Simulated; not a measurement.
# Lu3NbF: a trial structure relaxed, part 3 of 3

The task: take a trial cell of Lu3NbF to zero force and stress.

DFT PBE, scalar-relativistic, plane waves, PAW.

## 4. Full relaxation

The end of the coarse run is made exact in the group found at a tolerance of 0.06 Å and reduced to its primitive cell.

input.yaml reads:

```yaml
crystal:
  lattice:
    - [5.3703153278, 0.0, 0.0]
    - [0.0, 5.3703153278, 0.0]
    - [0.0, 0.0, 5.3703153278]
  atoms:
    - { symbol: Lu, position: [0.0, 0.0, 0.5] }
    - { symbol: Lu, position: [0.5, 0.0, 0.0] }
    - { symbol: Lu, position: [0.0, 0.5, 0.0] }
    - { symbol: Nb, position: [0.0, 0.0, 0.0] }
    - { symbol: F, position: [0.5, 0.5, 0.5] }
basis:
  ecutwfc: 420
kpoints:
  mp_grid: { grid: [8, 8, 8] }
hamiltonian:
  xc: pbe
scf:
  occupations: { method: gaussian, width: 0.1 }
output:
  forces: true
  stress: true
  eigenvalues: true
relax:
  adjacent_minimum: "off"
  f_tol: 0.01
  max_steps: 80
  cell: { stress_tol: 0.05 }
```

Command:

```
dft run input.yaml --threads 1 --pin off --max-ram 2560MiB --backend cpu --events-out ev --progress --plain --runs-dir out
```

Output:

```text
Warning: RAYON_NUM_THREADS=1 ignored (pool sized by the plan → 1); use --threads N
Engine: dft, x86_64-unknown-linux-gnu
Pseudopotentials: kind: paw
Pseudopotential: Lu, paw, valence charge 25, recommended cutoff 420 eV (normal), Lu.paw
Pseudopotential: Nb, paw, valence charge 13, recommended cutoff 420 eV (normal), Nb.paw
Pseudopotential: F, paw, valence charge 7, recommended cutoff 420 eV (normal), F.paw
Functional definition: PBE
  parameter kappa = 0.804
  parameter beta = 0.06672455060314922
  exchange = pbe_x(kappa = kappa, mu = beta*pi^2/3)
  correlation = pbe_c(beta = beta)
Crystal: 5 atoms, lattice volume = 154.881 Å³
Basis set: ecut = 420 eV, 2969 PW (Γ), exchange–correlation on 72×72×72 points (8 copies of the dense FFT grid, shifted against one another)
Bands: 57, of which v1, the nominal top of the filled ones, is band 48 counted from 1 (47 counted from 0)
Symmetry: 48 space group operations
Space group: Pm-3m (ITA 221), of the structure as read, at distance tolerance 5.4e-5 Å
k-points: 35 of 512
Non-local potential: Lu, projectors of the file, l = 0: 3, l = 1: 2, l = 2: 2, l = 3: 3
Non-local potential: Nb, projectors of the file, l = 0: 3, l = 1: 2, l = 2: 2, l = 3: 1
Non-local potential: F, projectors of the file, l = 0: 2, l = 1: 2, l = 2: 1
PAW form: soft (Blöchl's): semilocal exchange-correlation on the pseudo side does not see the compensation charge
PAW one-centre angular grid: Lu, 590 points (default); XC on 64 Gauss nodes
PAW one-centre angular grid: Nb, 590 points (default); XC on 64 Gauss nodes
PAW one-centre angular grid: F, 110 points (default); XC on 64 Gauss nodes
Initial density: superposition of atomic densities (neutral atoms: chi_scale 0, normalization atom), corrected by the library's trained network
Initial wavefunctions: pseudopotential atomic-orbital guess
Functional: x = pbe(κ = 0.804, μ = 0.2195149727645171), c = pbe(β = 0.06672455060314922)
SCF iter   1: F=—  HF=-49553.514437 eV  |F-HF|=—  |Δ(HF+E_count)|=         —  Δρ=9.73e-3  dr2=1.47e-1  ethr=1.77e-3  ⟨swp⟩=7.3  Hψ=8086  notcnv=0
preconditioner: auto → LDOS  [metal: Δε(μ)=0.064 eV  Ē_g=11.699 eV  σ=0.100 eV  W_gap=0.35  n_scr=32 (ndim 8)  ℏωp=26.9 eV  f_vac=0.142  D(μ)=6.18/eV (n_scr^D=56)  β→1.0]
SCF iter   2: F=—  HF=-49553.531891 eV  |F-HF|=—  |Δ(HF+E_count)|=   1.75e-2  Δρ=5.81e-3  dr2=4.10e-2  ethr=1.55e-4  ⟨swp⟩=3.3  Hψ=5518  notcnv=0  defer=80
SCF iter   3: F=—  HF=-49553.523693 eV  |F-HF|=—  |Δ(HF+E_count)|=   8.20e-3  Δρ=4.80e-3  dr2=2.30e-2  ethr=4.32e-5  ⟨swp⟩=3.1  Hψ=5096  notcnv=0  defer=80
SCF iter   4: F=—  HF=-49553.497355 eV  |F-HF|=—  |Δ(HF+E_count)|=   2.63e-2  Δρ=1.41e-3  dr2=2.24e-3  ethr=2.42e-5  ⟨swp⟩=3.3  Hψ=5215  notcnv=0  defer=26
SCF iter   5: F=—  HF=-49553.495543 eV  |F-HF|=—  |Δ(HF+E_count)|=   1.81e-3  Δρ=3.65e-4  dr2=1.77e-4  ethr=2.36e-6  ⟨swp⟩=3.2  Hψ=4642  notcnv=0  defer=26
SCF iter   6: F=—  HF=-49553.495438 eV  |F-HF|=—  |Δ(HF+E_count)|=   1.05e-4  Δρ=1.30e-4  dr2=2.43e-5  ethr=1.86e-7  ⟨swp⟩=3.2  Hψ=4842  notcnv=0  defer=26
SCF iter   7: F=—  HF=-49553.495748 eV  |F-HF|=—  |Δ(HF+E_count)|=   3.10e-4  Δρ=2.33e-5  dr2=2.08e-6  ethr=2.55e-8  ⟨swp⟩=2.0  Hψ=3249  notcnv=0  defer=26
SCF iter   8: F=—  HF=-49553.495748 eV  |F-HF|=—  |Δ(HF+E_count)|=   3.05e-8  Δρ=1.13e-5  dr2=1.74e-7  ethr=2.19e-9  ⟨swp⟩=2.3  Hψ=3580  notcnv=0  defer=26
SCF iter   9: F=-49553.495748 eV  HF=-49553.495748 eV  |F-HF|=1.69e-8  |Δ(HF+E_count)|=   1.49e-8  Δρ=2.97e-6  dr2=2.55e-8  ethr=1.05e-10  ⟨swp⟩=13.7  Hψ=12184  notcnv=0
SCF 1 converged in 9 iterations: F = -49553.495748 eV  dr2 = 2.55e-8
relax step   1: F+E_penalty+E_count = -49553.49574773 eV  Δ(F+E_penalty+E_count) = +0.000e0 eV  max|allowed force component| = 3.787e-29 eV/Å  Δτ_max = 0.0000 Å  P = +0.156 GPa  Ω = 154.881 Å³  (9 SCF iters, dr2 threshold 1.00e-7 eV, accepted)
Crystal: 5 atoms, lattice volume = 155.636 Å³
Initial density: handed on by an earlier stage of this run
Initial wavefunctions: those handed on with the density
iter 1 solved again at ethr=8.22e-6 eV; its pass at ethr=3.10e-3 eV (dr2=7.81e-3 eV) is discarded
SCF iter   1: F=—  HF=-49553.496365 eV  |F-HF|=—  |Δ(HF+E_count)|=         —  Δρ=1.54e-3  dr2=7.75e-3  ethr=8.22e-6  ⟨swp⟩=2.0  Hψ=8361  notcnv=0
preconditioner: auto → LDOS  [metal: Δε(μ)=0.061 eV  Ē_g=11.693 eV  σ=0.100 eV  W_gap=0.33  n_scr=32 (ndim 8)  ℏωp=26.8 eV  f_vac=0.120  D(μ)=6.47/eV (n_scr^D=56)  β→1.0]
SCF iter   2: F=—  HF=-49553.495288 eV  |F-HF|=—  |Δ(HF+E_count)|=   1.08e-3  Δρ=7.18e-4  dr2=5.02e-4  ethr=8.15e-6  ⟨swp⟩=2.0  Hψ=3253  notcnv=0
SCF iter   3: F=—  HF=-49553.495231 eV  |F-HF|=—  |Δ(HF+E_count)|=   5.71e-5  Δρ=3.09e-4  dr2=1.47e-4  ethr=5.28e-7  ⟨swp⟩=2.0  Hψ=3549  notcnv=0
SCF iter   4: F=—  HF=-49553.495227 eV  |F-HF|=—  |Δ(HF+E_count)|=   3.64e-6  Δρ=1.39e-4  dr2=4.81e-5  ethr=1.55e-7  ⟨swp⟩=2.8  Hψ=4357  notcnv=0
SCF iter   5: F=—  HF=-49553.495545 eV  |F-HF|=—  |Δ(HF+E_count)|=   3.18e-4  Δρ=4.21e-5  dr2=5.92e-6  ethr=5.06e-8  ⟨swp⟩=2.6  Hψ=4406  notcnv=0
SCF iter   6: F=—  HF=-49553.495545 eV  |F-HF|=—  |Δ(HF+E_count)|=   1.16e-7  Δρ=1.21e-5  dr2=3.32e-7  ethr=6.23e-9  ⟨swp⟩=2.0  Hψ=3428  notcnv=0
SCF iter   7: F=-49553.495545 eV  HF=-49553.495545 eV  |F-HF|=4.11e-8  |Δ(HF+E_count)|=   6.28e-8  Δρ=4.35e-6  dr2=5.27e-8  ethr=6.43e-11  ⟨swp⟩=9.1  Hψ=12495  notcnv=0
SCF 2 converged in 7 iterations: F = -49553.495545 eV  dr2 = 5.27e-8
relax step   2: F+E_penalty+E_count = -49553.49554500 eV  Δ(F+E_penalty+E_count) = +2.027e-4 eV  max|allowed force component| = 4.102e-29 eV/Å  Δτ_max = 0.0000 Å  P = -0.025 GPa  Ω = 155.636 Å³  energy of the carried Pulay correction = -5.105e-4 eV  (7 SCF iters, dr2 threshold 6.11e-8 eV, accepted)
Initial wavefunctions: pseudopotential atomic-orbital guess (no wavefunctions were taken with the density)
iter 1 solved again at ethr=1.08e-6 eV; its pass at ethr=3.10e-3 eV (dr2=1.02e-3 eV) is discarded
SCF iter   1: F=—  HF=-49553.495679 eV  |F-HF|=—  |Δ(HF+E_count)|=         —  Δρ=4.41e-5  dr2=1.88e-7  ethr=1.08e-6  ⟨swp⟩=4.1  Hψ=14986  notcnv=0
eigensolver tolerance schedule: the retry pair's looser diagonalisation over-reported the residual by 5450.18 of it (diagonalisation noise at an unbounded share of the residual, at the tolerance the schedule requests for it); recorded, not acted on — ethr = c·dr2/N_el stays at c = 1.0e-1
preconditioner: auto → LDOS  [metal: Δε(μ)=0.064 eV  Ē_g=11.691 eV  σ=0.100 eV  W_gap=0.35  n_scr=32 (ndim 8)  ℏωp=26.8 eV  f_vac=0.119  D(μ)=6.35/eV (n_scr^D=56)  β→1.0]
SCF iter   2: F=—  HF=-49553.496057 eV  |F-HF|=—  |Δ(HF+E_count)|=   3.78e-4  Δρ=8.55e-6  dr2=5.85e-8  ethr=1.98e-10  ⟨swp⟩=4.2  Hψ=6880  notcnv=0
SCF iter   3: F=—  HF=-49553.496057 eV  |F-HF|=—  |Δ(HF+E_count)|=   2.26e-8  Δρ=3.21e-6  dr2=1.33e-8  ethr=6.16e-11  ⟨swp⟩=2.2  Hψ=3935  notcnv=0
SCF iter   4: F=—  HF=-49553.496057 eV  |F-HF|=—  |Δ(HF+E_count)|=   1.16e-8  Δρ=2.08e-6  dr2=7.45e-9  ethr=1.40e-11  ⟨swp⟩=3.3  Hψ=4657  notcnv=0
SCF iter   5: F=—  HF=-49553.496057 eV  |F-HF|=—  |Δ(HF+E_count)|=  7.71e-10  Δρ=8.99e-7  dr2=1.97e-9  ethr=7.84e-12  ⟨swp⟩=2.0  Hψ=3372  notcnv=0
SCF iter   6: F=—  HF=-49553.496057 eV  |F-HF|=—  |Δ(HF+E_count)|=  1.46e-10  Δρ=3.10e-7  dr2=1.48e-10  ethr=2.08e-12  ⟨swp⟩=2.3  Hψ=3405  notcnv=0
SCF iter   7: F=-49553.496057 eV  HF=-49553.496057 eV  |F-HF|=2.18e-11  |Δ(HF+E_count)|=  2.91e-11  Δρ=8.52e-8  dr2=2.56e-11  ethr=1.00e-12  ⟨swp⟩=8.3  Hψ=11334  notcnv=0
SCF 3 converged in 7 iterations: F = -49553.496057 eV  dr2 = 2.56e-11
relax step   3: F+E_penalty+E_count = -49553.49605715 eV  Δ(F+E_penalty+E_count) = -5.122e-4 eV  max|allowed force component| = 2.766e-29 eV/Å  Δτ_max = 0.0000 Å  P = -0.019 GPa  Ω = 155.636 Å³  stress off target by 1.94e-2 GPa  SCF on the basis re-selected at this cell (its energy is not comparable with the rows above)  (7 SCF iters)
basis re-selected at this cell: Δ(F+E_penalty+E_count) = -5.122e-4 eV, ΔP = +0.006 GPa vs the last step (what re-selecting the basis moved, of the pressure what is left beyond the Pulay correction that the steps carried, after the strain that the cell walked since its last selection, with what the two solves' SCF thresholds leave and, on support functions, any second-order correction that the steps lacked; it is no measure of the basis error at this ecutwfc). This SCF's stress stands 1.94e-2 GPa from its target on what of the cell is left free (relax.cell.stress_tol is 5.00e-2 GPa) and its largest allowed force component is 2.77e-29 eV/Å (relax.f_tol is 1.00e-2 eV/Å): within both
SCF converged after 7 iterations
Free energy (F): -49553.496057 eV
Harris-Foulkes:  -49553.496057 eV  (|F-HF|=2.18e-11)
Internal energy: -49553.464319 eV  (E = F + TS)
E sigma→0 (E₀):  -49553.480188 eV
Entropy (-TS):   -0.031738 eV (-6.348 meV/atom)
Fermi energy:    9.181863 eV
--- Per-component energies (eV) ---
  E_band       = -573.523248
  E_kinetic    = 1849.755431
  E_local      = -25636.925393  (includes V_loc(G=0)·N_el)
  E_nonlocal   = 1932.422435
  E_hartree    = 10742.260582
  E_xc         = -905.095679
  E_vxc        = -1083.675311  (∫ρ·V_xc dr)
  E_paw        = -25398.916225  (= ΣΔE_a)
  E_vpaw       = 880.376234  (= ΣTr[D̂ρ^β])
  E_aug_tail   = 0.002143  (compensation charges beyond the density's cutoff)
  E_ewald      = -12136.967613
  E_smearing   = -0.031738  (= −TS)
  E_closure    = 0.000000  (closes the sum)
  Σ components = -49553.496057   (vs F -49553.496057, Δ=0.00e0)
--- Forces (eV/Å), atoms counted from 1 ---
  atom   1  Lu    -0.00000000     0.00000000     0.00000000
  atom   2  Lu     0.00000000    -0.00000000     0.00000000
  atom   3  Lu    -0.00000000     0.00000000    -0.00000000
  atom   4  Nb     0.00000000     0.00000000    -0.00000000
  atom   5  F      0.00000000    -0.00000000    -0.00000000
  max |Σ_I F_I| component: 3.00e-29 eV/Å
--- Stress (GPa, compression-positive) ---
       -0.019361      -0.000000       0.000000
       -0.000000      -0.019361       0.000000
        0.000000       0.000000      -0.019361
  P = ⅓ Tr σ = -0.0194 GPa (-0.194 kbar)
--- Band table (eV; the first three rows and the last of 35) ---
  k-point 0: bands = ["-47.7395", "-47.7232", "-47.7232", "-44.7226", "-21.2589", "-21.2589", "-21.2589", "-18.4378", "-18.4378", "-18.4378", "-18.4330", "-18.4330", "-18.4330", "-18.0260", "-18.0260", "-18.0260", "-11.8576", "3.4999", "3.4999", "3.4999", "3.5088", "3.5088", "3.5088", "3.5262", "3.5343", "3.5343", "3.5343", "3.5361", "3.5361", "3.5361", "3.5467", "3.5467", "3.5467", "3.5609", "3.5609", "3.5611", "3.5611", "3.5611", "4.4360", "6.4393", "6.4393", "6.4393", "6.9388", "6.9388", "6.9388", "7.1084", "7.1084", "8.8170", "9.2666", "9.2666", "11.2435", "11.2435", "11.2435", "12.0359", "12.0359", "12.0359", "13.8397"]
  k-point 1: bands = ["-47.7388", "-47.7235", "-47.7232", "-44.7233", "-21.2583", "-21.2583", "-21.2273", "-18.4382", "-18.4382", "-18.4380", "-18.4336", "-18.4336", "-18.4331", "-18.0721", "-18.0260", "-18.0260", "-11.8574", "3.4998", "3.5004", "3.5004", "3.5087", "3.5087", "3.5091", "3.5271", "3.5328", "3.5334", "3.5334", "3.5345", "3.5353", "3.5353", "3.5425", "3.5462", "3.5462", "3.5593", "3.5593", "3.5593", "3.5596", "3.5609", "4.5252", "6.4172", "6.4216", "6.4216", "6.9520", "7.0425", "7.0425", "7.1354", "7.2224", "8.8551", "9.2730", "9.3384", "11.0693", "11.0693", "11.0861", "11.9695", "12.0420", "12.0420", "13.4722"]
  k-point 2: bands = ["-47.7371", "-47.7243", "-47.7232", "-44.7250", "-21.2569", "-21.2569", "-21.1473", "-18.4397", "-18.4397", "-18.4385", "-18.4347", "-18.4347", "-18.4335", "-18.1868", "-18.0260", "-18.0260", "-11.8571", "3.4997", "3.5018", "3.5018", "3.5083", "3.5083", "3.5096", "3.5213", "3.5292", "3.5292", "3.5298", "3.5345", "3.5345", "3.5353", "3.5384", "3.5452", "3.5452", "3.5551", "3.5559", "3.5562", "3.5562", "3.5609", "4.7409", "6.3923", "6.3923", "6.4186", "6.9843", "7.2001", "7.3089", "7.3089", "7.3973", "9.0185", "9.2828", "9.5554", "10.6387", "10.6387", "10.8809", "11.8155", "12.0400", "12.0400", "12.6580"]
  k-point 34: bands = ["-47.7261", "-47.7261", "-47.7261", "-44.7371", "-21.0151", "-21.0151", "-21.0151", "-18.4948", "-18.4948", "-18.4948", "-18.4283", "-18.3918", "-18.3918", "-18.3918", "-18.3243", "-18.3243", "-11.8563", "3.4807", "3.4807", "3.4807", "3.4994", "3.4994", "3.4994", "3.5016", "3.5016", "3.5119", "3.5119", "3.5119", "3.5199", "3.5291", "3.5291", "3.5524", "3.5524", "3.5524", "3.5648", "3.5648", "3.5648", "3.5705", "6.2984", "6.2984", "6.2984", "7.4429", "7.4429", "7.4429", "8.8081", "8.8081", "8.8081", "8.9905", "9.5026", "10.2690", "10.2690", "10.6501", "10.6501", "10.6501", "11.8756", "11.8756", "11.8756"]
--- Relaxed structure (2 steps of the walk, 2 accepted, 1 SCFs on fresh bases) ---
  F+E_penalty+E_count = -49553.49605715 eV   max|allowed force component| = 2.766e-29 eV/Å   (the final SCF, on the basis selected at the relaxed cell)
  cell:  # Å, volume = 155.6360 Å³
    - [5.379022457284676, 6.388419965268858e-35, 9.62964972193618e-35]
    - [6.388419965268858e-35, 5.379022457284676, 1.6049416203226965e-35]
    - [9.62964972193618e-35, 1.6049416203226965e-35, 5.379022457284676]
  atoms:
    - { symbol: Lu, position: [-1.9612310898850885e-37, 4.2610080226669506e-38, 0.49999999999999994] }
    - { symbol: Lu, position: [0.49999999999999994, 8.930605855726594e-38, 5.311667535105348e-38] }
    - { symbol: Lu, position: [-2.8951506564970173e-37, 0.49999999999999994, -4.02752813101399e-38] }
    - { symbol: Nb, position: [-1.027311523273132e-37, 1.3425093770046624e-38, -2.2764289436165996e-38] }
    - { symbol: F, position: [0.49999999999999994, 0.49999999999999994, 0.49999999999999994] }
```

Run time: 2.5 min. Hardware: 1 thread of Intel Xeon at 2.50GHz (Skylake/Cascade Lake), shared host; peak memory 0.58 GiB.

Relaxation path:

```csv
step,E - E(step 1) (eV/cell),largest force component (eV/Å),pressure (GPa),volume (Å³)
1,0.0000,0.0000,0.16,154.88
2,0.0002,0.0000,-0.03,155.64
3,-0.0003,0.0000,-0.02,155.64
```

Step 1 is the start. Step 3 repeats the geometry before it on a plane-wave basis chosen anew for that cell, so its energy need not be comparable with the rows above.

|  | before | after | change |
| --- | --- | --- | --- |
| a (Å) | 5.370 | 5.379 | +0.2 % |
| b (Å) | 5.370 | 5.379 | +0.2 % |
| c (Å) | 5.370 | 5.379 | +0.2 % |
| volume (Å³/atom) | 30.98 | 31.13 | +0.5 % |
| shortest distance (Å) | 2.685 | 2.690 | +0.2 % |
| space group (0.01 Å) | Pm-3m | Pm-3m | same |

Forces and stress were held to the start's 48 operations: a distortion of lower symmetry was not tested.

## 5. Outcome

The summary covers parts 1 to 3. Changes of volume or cell count from the first structure of part 1.

| quantity | value |
| --- | --- |
| symmetry at the end (tolerance 0.05 Å) | space group Pm-3m (No. 221) |
| conventional cell | a = 5.379 Å, b = 5.379 Å, c = 5.379 Å, α = 90.00°, β = 90.00°, γ = 90.00° |
| volume | 31.13 Å³/atom |
| energy over the elements (uncorrected; H, N, O, F and Cl as molecules) | +0.34 eV/atom |
| gap on the mesh | none (metal) |

**Reading.** The space group Pm-3m (No. 221) is kept, and the volume per atom grows by 95.4 % from the first guess. With a positive formation energy it can't be a ground state. No finished test with a distortion of lower symmetry is shown, so the end may be a saddle point. The runs treat Lu without spin-orbit coupling. Some metallic runs here have no spin polarisation while others do; where cell and settings agree, the difference is what magnetism gains. Other magnetic orders were not searched.
